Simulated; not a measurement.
# GaOs: what a guessed cell relaxes into, part 3 of 3

Aim: relax a trial structure of GaOs and see where it ends.

DFT PBE, scalar-relativistic, plane waves, PAW. Earlier steps stand in the parts before.

### 4 Spin check on a coarse mesh

Input file input.yaml:

```yaml
crystal:
  lattice:
    - [2.8370560928, 0.0, 0.0]
    - [-1.4185280464, 2.4569626484, 0.0]
    - [0.0, 0.0, 8.7377480198]
  atoms:
    - { symbol: Ga, position: [0.6666666667, 0.3333333333, 0.8654894146] }
    - { symbol: Ga, position: [0.3333333333, 0.6666666667, 0.1345105854] }
    - { symbol: Os, position: [0.3333333333, 0.6666666667, 0.6171207907], spin: 1.0 }
    - { symbol: Os, position: [0.6666666667, 0.3333333333, 0.3828792093], spin: 1.0 }
basis:
  ecutwfc: 420
kpoints:
  mp_grid: { grid: [6, 6, 2] }
hamiltonian:
  xc: pbe
scf:
  occupations: { method: gaussian, width: 0.1 }
  lower_state_search: "off"
output:
  forces: true
  stress: true
  eigenvalues: true
  populations: true
magnetization:
  spin_polarized: true
```

Command:

```sh
$ dft run input.yaml --threads 1 --pin off --max-ram 2560MiB --backend cpu --events-out ev --progress --plain --runs-dir out
```

Log, cut to the lines that bear on the results:

```text
[...]
SCF converged after 15 iterations
Magnetization: 0.0000 μB (29.0000 up, 29.0000 down)
Absolute magnetization: 0.0000 μB (∫|ρ↑−ρ↓|, with the PAW one-centre terms)
Spin contamination: 0.0000 ħ² per cell (⟨S²⟩ above its minimum at these occupations)
[...]
       -0.203591      -0.000000       0.000000
       -0.000000      -0.203591      -0.000000
        0.000000      -0.000000      -0.062526
  P = ⅓ Tr σ = -0.1566 GPa (-1.566 kbar)
--- Band table (eV; the first three rows and the last of 28) ---
[...]
--- Löwdin populations: 4 sites ---
  site symbol       q [e]    m [muB]
     0     Ga     13.1702     0.0000
     1     Ga     13.1702     0.0000
     2     Os     15.6763     0.0000
     3     Os     15.6763     0.0000
  spilling = 0.005293 (of n_electrons = 58.000000)
```

It took 6.9 s on 1 thread of Intel Xeon at 2.70GHz, shared host; peak memory 0.38 GiB.

By site:

| atom | Löwdin electrons |
| --- | --- |
| Ga1 | 13.17 |
| Ga2 | 13.17 |
| Os3 | 15.68 |
| Os4 | 15.68 |

The Löwdin counts miss 0.31 of the 58 electrons, which the atomic orbitals do not span, so they are no charges.

The same cell is solved with trial moments on Os. The largest site moment that stays is 0.00 μB and the cell's total 0.00 μB. The workflow keeps spin only above 0.25 μB on a site, so the next run goes without spin.

### 5 Final relaxation

The end of the coarse run is made exact in the group found at a tolerance of 0.06 Å and reduced to its primitive cell.

Input file input.yaml:

```yaml
crystal:
  lattice:
    - [2.8370560928, 0.0, 0.0]
    - [-1.4185280464, 2.4569626484, 0.0]
    - [0.0, 0.0, 8.7377480198]
  atoms:
    - { symbol: Ga, position: [0.6666666667, 0.3333333333, 0.8654894146] }
    - { symbol: Ga, position: [0.3333333333, 0.6666666667, 0.1345105854] }
    - { symbol: Os, position: [0.3333333333, 0.6666666667, 0.6171207907] }
    - { symbol: Os, position: [0.6666666667, 0.3333333333, 0.3828792093] }
basis:
  ecutwfc: 420
kpoints:
  mp_grid: { grid: [18, 18, 6] }
hamiltonian:
  xc: pbe
scf:
  occupations: { method: gaussian, width: 0.1 }
output:
  forces: true
  stress: true
  eigenvalues: true
relax:
  adjacent_minimum: "off"
  f_tol: 0.01
  max_steps: 80
  cell: { stress_tol: 0.05 }
```

Command:

```sh
$ dft run input.yaml --threads 1 --pin off --max-ram 2560MiB --backend cpu --events-out ev --progress --plain --runs-dir out
```

Log:

```text
Warning: RAYON_NUM_THREADS=1 ignored (pool sized by the plan → 1); use --threads N
[... 9 set-up lines as earlier in the session ...]
Crystal: 4 atoms, lattice volume = 60.907 Å³
Basis set: ecut = 420 eV, 1193 PW (Γ), exchange–correlation on 40×40×120 points (8 copies of the dense FFT grid, shifted against one another)
Bands: 35, of which v1, the nominal top of the filled ones, is band 29 counted from 1 (28 counted from 0)
[... 1 set-up line as earlier in the session ...]
Space group: P-3m1 (ITA 164), of the structure as read, at distance tolerance 3.9e-5 Å
k-points: 202 of 1944
[... 8 set-up lines as earlier in the session ...]
SCF iter   1: F=—  HF=-30334.348738 eV  |F-HF|=—  |Δ(HF+E_count)|=         —  Δρ=7.09e-3  dr2=2.11e-2  ethr=1.77e-3  ⟨swp⟩=5.3  Hψ=24245  notcnv=0
preconditioner: auto → Kerker (q_TF=auto, 2.706 Å⁻¹)  [metal: Δε(μ)=0.016 eV  Ē_g=12.046 eV  σ=0.100 eV  W_gap=0.09  n_scr=24 (ndim 8)  ℏωp=30.8 eV  f_vac=0.000  D(μ)=3.01/eV (n_scr^D=38)]
SCF iter   2: F=—  HF=-30334.352850 eV  |F-HF|=—  |Δ(HF+E_count)|=   4.11e-3  Δρ=4.14e-3  dr2=6.71e-3  ethr=3.65e-5  ⟨swp⟩=1.8  Hψ=9069  notcnv=0
SCF iter   3: F=—  HF=-30334.354478 eV  |F-HF|=—  |Δ(HF+E_count)|=   1.63e-3  Δρ=5.91e-4  dr2=2.24e-4  ethr=1.16e-5  ⟨swp⟩=2.6  Hψ=10924  notcnv=0
SCF iter   4: F=—  HF=-30334.354374 eV  |F-HF|=—  |Δ(HF+E_count)|=   1.04e-4  Δρ=2.98e-4  dr2=3.74e-5  ethr=3.87e-7  ⟨swp⟩=2.0  Hψ=9715  notcnv=0
SCF iter   5: F=—  HF=-30334.354347 eV  |F-HF|=—  |Δ(HF+E_count)|=   2.70e-5  Δρ=5.54e-5  dr2=4.89e-6  ethr=6.45e-8  ⟨swp⟩=2.0  Hψ=11048  notcnv=0
SCF iter   6: F=—  HF=-30334.354347 eV  |F-HF|=—  |Δ(HF+E_count)|=   2.54e-7  Δρ=2.30e-5  dr2=4.18e-7  ethr=8.44e-9  ⟨swp⟩=1.2  Hψ=6869  notcnv=0
SCF iter   7: F=-30334.354347 eV  HF=-30334.354347 eV  |F-HF|=1.53e-8  |Δ(HF+E_count)|=   1.02e-8  Δρ=4.33e-6  dr2=2.08e-8  ethr=1.72e-10  ⟨swp⟩=7.0  Hψ=27099  notcnv=0
SCF 1 converged in 7 iterations: F = -30334.354347 eV  dr2 = 2.08e-8
relax step   1: F+E_penalty+E_count = -30334.35434683 eV  Δ(F+E_penalty+E_count) = +0.000e0 eV  max|allowed force component| = 2.900e-1 eV/Å  Δτ_max = 0.0000 Å  P = -0.387 GPa  Ω = 60.907 Å³  (7 SCF iters, dr2 threshold 1.00e-7 eV, accepted)
Crystal: 4 atoms, lattice volume = 60.596 Å³
[... 2 set-up lines as earlier in the session ...]
iter 1 solved again at ethr=3.17e-5 eV; its pass at ethr=3.10e-3 eV (dr2=1.84e-2 eV) is discarded
SCF iter   1: F=—  HF=-30334.362248 eV  |F-HF|=—  |Δ(HF+E_count)|=         —  Δρ=3.11e-3  dr2=1.88e-2  ethr=3.17e-5  ⟨swp⟩=1.0  Hψ=31357  notcnv=0
preconditioner: auto → Kerker (q_TF=auto, 2.708 Å⁻¹)  [metal: Δε(μ)=0.002 eV  Ē_g=12.057 eV  σ=0.100 eV  W_gap=0.01  n_scr=24 (ndim 8)  ℏωp=30.9 eV  f_vac=0.000  D(μ)=3.20/eV (n_scr^D=38)]
SCF iter   2: F=—  HF=-30334.360594 eV  |F-HF|=—  |Δ(HF+E_count)|=   1.65e-3  Δρ=1.71e-3  dr2=6.91e-3  ethr=3.17e-5  ⟨swp⟩=1.0  Hψ=7070  notcnv=0
SCF iter   3: F=—  HF=-30334.359650 eV  |F-HF|=—  |Δ(HF+E_count)|=   9.44e-4  Δρ=4.06e-4  dr2=2.20e-4  ethr=1.19e-5  ⟨swp⟩=2.3  Hψ=10574  notcnv=0
SCF iter   4: F=—  HF=-30334.359600 eV  |F-HF|=—  |Δ(HF+E_count)|=   5.01e-5  Δρ=2.18e-4  dr2=2.63e-5  ethr=3.79e-7  ⟨swp⟩=2.0  Hψ=10098  notcnv=0
SCF iter   5: F=—  HF=-30334.359577 eV  |F-HF|=—  |Δ(HF+E_count)|=   2.31e-5  Δρ=6.15e-5  dr2=4.37e-6  ethr=4.54e-8  ⟨swp⟩=2.0  Hψ=11000  notcnv=0
SCF iter   6: F=-30334.359576 eV  HF=-30334.359577 eV  |F-HF|=1.26e-7  |Δ(HF+E_count)|=   3.20e-8  Δρ=1.79e-5  dr2=2.25e-7  ethr=6.90e-10  ⟨swp⟩=3.2  Hψ=28581  notcnv=0
the search or the solves at the SCF's close seem to have found levels that the self-consistency loop had missed (the run counts 1). By its estimate they hold under 1e-12 electrons; where the run keeps them, the occupations were computed again with them
SCF 2 converged in 6 iterations: F = -30334.359576 eV  dr2 = 2.25e-7
relax step   2: F+E_penalty+E_count = -30334.35957650 eV  Δ(F+E_penalty+E_count) = -5.230e-3 eV  max|allowed force component| = 1.238e-1 eV/Å  Δτ_max = 0.0170 Å  P = +0.299 GPa  Ω = 60.596 Å³  energy of the carried Pulay correction = +1.513e-4 eV  (6 SCF iters, dr2 threshold 4.00e-7 eV, accepted)
Crystal: 4 atoms, lattice volume = 60.797 Å³
iter 1 solved again at ethr=5.63e-6 eV; its pass at ethr=3.10e-3 eV (dr2=3.27e-3 eV) is discarded
SCF iter   1: F=—  HF=-30334.361276 eV  |F-HF|=—  |Δ(HF+E_count)|=         —  Δρ=9.37e-4  dr2=3.32e-3  ethr=5.63e-6  ⟨swp⟩=2.4  Hψ=29051  notcnv=0
preconditioner: auto → Kerker (q_TF=auto, 2.707 Å⁻¹)  [metal: Δε(μ)=0.007 eV  Ē_g=12.045 eV  σ=0.100 eV  W_gap=0.04  n_scr=24 (ndim 8)  ℏωp=30.9 eV  f_vac=0.000  D(μ)=3.21/eV (n_scr^D=38)]
SCF iter   2: F=—  HF=-30334.361132 eV  |F-HF|=—  |Δ(HF+E_count)|=   1.44e-4  Δρ=5.16e-4  dr2=1.25e-3  ethr=5.63e-6  ⟨swp⟩=1.0  Hψ=7070  notcnv=0
SCF iter   3: F=—  HF=-30334.361051 eV  |F-HF|=—  |Δ(HF+E_count)|=   8.14e-5  Δρ=1.72e-4  dr2=5.66e-5  ethr=2.15e-6  ⟨swp⟩=1.1  Hψ=7088  notcnv=0
SCF iter   4: F=—  HF=-30334.361021 eV  |F-HF|=—  |Δ(HF+E_count)|=   3.02e-5  Δρ=7.71e-5  dr2=5.73e-6  ethr=9.75e-8  ⟨swp⟩=2.0  Hψ=9708  notcnv=0
iter 5 did not close the SCF: its close was put off for the readings that it lacked (scf_convergence_deferred on its scf_iter line)
SCF iter   5: F=-30334.361019 eV  HF=-30334.361019 eV  |F-HF|=8.18e-8  |Δ(HF+E_count)|=   1.95e-6  Δρ=1.93e-5  dr2=2.26e-7  ethr=9.88e-9  ⟨swp⟩=2.0  Hψ=11315  notcnv=0
SCF iter   6: F=-30334.361019 eV  HF=-30334.361019 eV  |F-HF|=1.98e-8  |Δ(HF+E_count)|=   1.05e-8  Δρ=4.88e-6  dr2=2.27e-8  ethr=3.89e-10  ⟨swp⟩=2.4  Hψ=24604  notcnv=0
SCF 3 converged in 6 iterations: F = -30334.361019 eV  dr2 = 2.27e-8
relax step   3: F+E_penalty+E_count = -30334.36101867 eV  Δ(F+E_penalty+E_count) = -1.442e-3 eV  max|allowed force component| = 8.392e-3 eV/Å  Δτ_max = 0.0044 Å  P = -0.014 GPa  Ω = 60.797 Å³  energy of the carried Pulay correction = +5.337e-5 eV  (6 SCF iters, dr2 threshold 4.00e-7 eV, accepted)
[... 1 set-up line as earlier in the session ...]
iter 1 solved again at ethr=4.86e-8 eV; its pass at ethr=3.10e-3 eV (dr2=2.82e-5 eV) is discarded
SCF iter   1: F=—  HF=-30334.360973 eV  |F-HF|=—  |Δ(HF+E_count)|=         —  Δρ=1.02e-4  dr2=1.56e-7  ethr=4.86e-8  ⟨swp⟩=3.0  Hψ=42601  notcnv=0
preconditioner: auto → Kerker (q_TF=auto, 2.707 Å⁻¹)  [metal: Δε(μ)=0.002 eV  Ē_g=12.049 eV  σ=0.100 eV  W_gap=0.01  n_scr=24 (ndim 8)  ℏωp=30.9 eV  f_vac=0.000  D(μ)=3.19/eV (n_scr^D=38)]
SCF iter   2: F=—  HF=-30334.360960 eV  |F-HF|=—  |Δ(HF+E_count)|=   1.26e-5  Δρ=5.18e-5  dr2=4.52e-8  ethr=2.70e-10  ⟨swp⟩=2.0  Hψ=10708  notcnv=0
SCF iter   3: F=—  HF=-30334.360964 eV  |F-HF|=—  |Δ(HF+E_count)|=   4.05e-6  Δρ=1.55e-6  dr2=1.89e-9  ethr=7.79e-11  ⟨swp⟩=1.0  Hψ=7070  notcnv=0
SCF iter   4: F=—  HF=-30334.360964 eV  |F-HF|=—  |Δ(HF+E_count)|=  9.86e-10  Δρ=1.05e-6  dr2=5.42e-10  ethr=3.27e-12  ⟨swp⟩=2.0  Hψ=9183  notcnv=0
SCF iter   5: F=—  HF=-30334.360964 eV  |F-HF|=—  |Δ(HF+E_count)|=  8.99e-10  Δρ=3.66e-7  dr2=1.39e-10  ethr=1.00e-12  ⟨swp⟩=2.0  Hψ=9698  notcnv=0
SCF iter   6: F=-30334.360964 eV  HF=-30334.360964 eV  |F-HF|=7.28e-12  |Δ(HF+E_count)|=  6.91e-11  Δρ=9.69e-8  dr2=7.41e-12  ethr=1.00e-12  ⟨swp⟩=4.0  Hψ=21016  notcnv=0
SCF 4 converged in 6 iterations: F = -30334.360964 eV  dr2 = 7.41e-12
relax step   4: F+E_penalty+E_count = -30334.36096436 eV  Δ(F+E_penalty+E_count) = +5.431e-5 eV  max|allowed force component| = 8.304e-3 eV/Å  Δτ_max = 0.0000 Å  P = -0.013 GPa  Ω = 60.797 Å³  stress off target by 2.25e-2 GPa  SCF on the basis re-selected at this cell (its energy is not comparable with the rows above)  (6 SCF iters)
basis re-selected at this cell: Δ(F+E_penalty+E_count) = +5.431e-5 eV, ΔP = +0.001 GPa vs the last step (what re-selecting the basis moved, of the pressure what is left beyond the Pulay correction that the steps carried, after the strain that the cell walked since its last selection, with what the two solves' SCF thresholds leave and, on support functions, any second-order correction that the steps lacked; it is no measure of the basis error at this ecutwfc). This SCF's stress stands 2.25e-2 GPa from its target on what of the cell is left free (relax.cell.stress_tol is 5.00e-2 GPa) and its largest allowed force component is 8.30e-3 eV/Å (relax.f_tol is 1.00e-2 eV/Å): within both
SCF converged after 6 iterations
Free energy (F): -30334.360964 eV
Harris-Foulkes:  -30334.360964 eV  (|F-HF|=7.28e-12)
Internal energy: -30334.345014 eV  (E = F + TS)
E sigma→0 (E₀):  -30334.352989 eV
Entropy (-TS):   -0.015951 eV (-3.988 meV/atom)
Fermi energy:    18.189245 eV
--- Per-component energies (eV) ---
  E_band       = -224.893194
  E_kinetic    = 1357.412088
  E_local      = -5416.216780  (includes V_loc(G=0)·N_el)
  E_nonlocal   = 843.743034
  E_hartree    = 2456.713583
  E_xc         = -672.365797
  E_vxc        = -685.009268  (∫ρ·V_xc dr)
  E_paw        = -21999.339768  (= ΣΔE_a)
  E_vpaw       = -1238.248976  (= ΣTr[D̂ρ^β])
  E_aug_tail   = -0.000405  (compensation charges beyond the density's cutoff)
  E_ewald      = -6904.290968
  E_smearing   = -0.015951  (= −TS)
  E_closure    = 0.000000  (closes the sum)
  Σ components = -30334.360964   (vs F -30334.360964, Δ=0.00e0)
--- Forces (eV/Å), atoms counted from 1 ---
  atom   1  Ga     0.00000000    -0.00000000     0.00755928
  atom   2  Ga    -0.00000000     0.00000000    -0.00755928
  atom   3  Os    -0.00000000     0.00000000     0.00830352
  atom   4  Os     0.00000000    -0.00000000    -0.00830352
  max |Σ_I F_I| component: 4.63e-18 eV/Å
--- Stress (GPa, compression-positive) ---
       -0.007915       0.000000      -0.000000
        0.000000      -0.007915       0.000000
       -0.000000       0.000000      -0.022543
  P = ⅓ Tr σ = -0.0128 GPa (-0.128 kbar)
--- Band table (eV; the first three rows and the last of 202) ---
  k-point 0: bands = ["-68.0841", "-68.0138", "-27.8304", "-27.2890", "-27.2890", "-27.2024", "-27.1675", "-27.1675", "3.0598", "3.1174", "3.1248", "3.1248", "3.1399", "3.1399", "3.3219", "3.3219", "3.3984", "3.3984", "6.3329", "8.5071", "9.4704", "11.6944", "14.9333", "15.3978", "15.3978", "15.6046", "15.6046", "16.6500", "17.7885", "17.7885", "19.1929", "19.4059", "19.4059", "28.2191", "30.0502"]
  k-point 1: bands = ["-68.0841", "-68.0138", "-27.8304", "-27.2890", "-27.2890", "-27.2024", "-27.1675", "-27.1675", "3.0598", "3.1176", "3.1248", "3.1248", "3.1399", "3.1399", "3.3219", "3.3219", "3.3984", "3.3984", "6.3856", "8.1737", "9.8811", "11.6674", "14.7388", "15.3976", "15.3976", "15.6046", "15.6046", "16.4744", "17.7891", "17.7891", "19.4056", "19.4056", "19.6383", "27.4256", "30.1695"]
  k-point 2: bands = ["-68.0841", "-68.0138", "-27.8304", "-27.2890", "-27.2890", "-27.2024", "-27.1675", "-27.1675", "3.0598", "3.1181", "3.1247", "3.1247", "3.1400", "3.1400", "3.3218", "3.3218", "3.3985", "3.3985", "6.5205", "7.7192", "10.5428", "11.5619", "14.3002", "15.3972", "15.3972", "15.6046", "15.6046", "16.2788", "17.7902", "17.7902", "19.4049", "19.4049", "20.4637", "26.2886", "30.0880"]
  k-point 201: bands = ["-68.0086", "-68.0086", "-27.7368", "-27.7368", "-27.7086", "-27.4748", "-27.2951", "-27.2951", "3.1023", "3.1535", "3.1535", "3.2013", "3.2013", "3.2145", "3.2417", "3.3031", "3.3877", "3.3877", "12.9472", "13.1460", "13.1460", "13.6400", "13.6400", "14.4780", "14.5220", "15.9184", "15.9184", "17.2054", "17.9413", "17.9413", "19.0106", "19.6924", "20.4619", "20.4619", "23.8086"]
--- Relaxed structure (3 steps of the walk, 3 accepted, 1 SCFs on fresh bases) ---
  F+E_penalty+E_count = -30334.36096436 eV   max|allowed force component| = 8.304e-3 eV/Å   (the final SCF, on the basis selected at the relaxed cell)
  cell:  # Å, volume = 60.7972 Å³
    - [2.8325547556326947, 2.407142677165214e-33, -7.698681242157984e-20]
    - [-1.4162773778163473, 2.4530643759883364, 3.8493406210790204e-20]
    - [-2.371089417246494e-19, 2.85141269309179e-34, 8.749761968344574]
  atoms:
    - { symbol: Ga, position: [0.6666666666666666, 0.33333333333333326, 0.8631369552560826] }
    - { symbol: Ga, position: [0.33333333333333326, 0.6666666666666665, 0.1368630447439174] }
    - { symbol: Os, position: [0.33333333333333326, 0.6666666666666665, 0.6181054994671065] }
    - { symbol: Os, position: [0.6666666666666666, 0.33333333333333326, 0.38189450053289375] }
```

Wall time 80 s (1 thread of Intel Xeon at 2.70GHz, shared host); peak memory 0.62 GiB.

Step by step:

| step | E - E(step 1) (eV/cell) | largest force component (eV/Å) | pressure (GPa) | volume (Å³) |
| --- | --- | --- | --- | --- |
| 1 | 0.0000 | 0.2900 | -0.39 | 60.91 |
| 2 | -0.0052 | 0.1238 | 0.30 | 60.60 |
| 3 | -0.0067 | 0.0084 | -0.01 | 60.80 |
| 4 | -0.0066 | 0.0083 | -0.01 | 60.80 |

Step 1 is the start. Step 4 repeats the geometry before it on a plane-wave basis chosen anew for that cell, so its energy need not be comparable with the rows above.

|  | before | after | change |
| --- | --- | --- | --- |
| a (Å) | 2.837 | 2.833 | -0.2 % |
| b (Å) | 2.837 | 2.833 | -0.2 % |
| c (Å) | 8.738 | 8.750 | +0.1 % |
| volume (Å³/atom) | 15.23 | 15.20 | -0.2 % |
| shortest distance (Å) | 2.621 | 2.636 | +0.5 % |
| space group (0.01 Å) | P-3m1 | P-3m1 | same |

Forces and stress were held to the start's 12 operations: a distortion of lower symmetry was not tested.

### 6 Summary of results

The summary covers parts 1 to 3. Changes of volume or cell count from the first structure of part 1.

| quantity | value |
| --- | --- |
| symmetry at the end (tolerance 0.05 Å) | space group P-3m1 (No. 164) |
| conventional cell | a = 2.833 Å, b = 2.833 Å, c = 8.750 Å, α = 90.00°, β = 90.00°, γ = 120.00° |
| volume | 15.20 Å³/atom |
| energy over the elements | +0.20 eV/atom |
| gap on the mesh | none (metal) |

The space group P-3m1 (No. 164) is kept, and the volume per atom shrinks by 6.9 % from the first guess. With a positive formation energy it can't be a ground state. No finished test with a distortion of lower symmetry is shown, so the end may be a saddle point. The runs treat Os without spin-orbit coupling. Other magnetic orders were not searched.
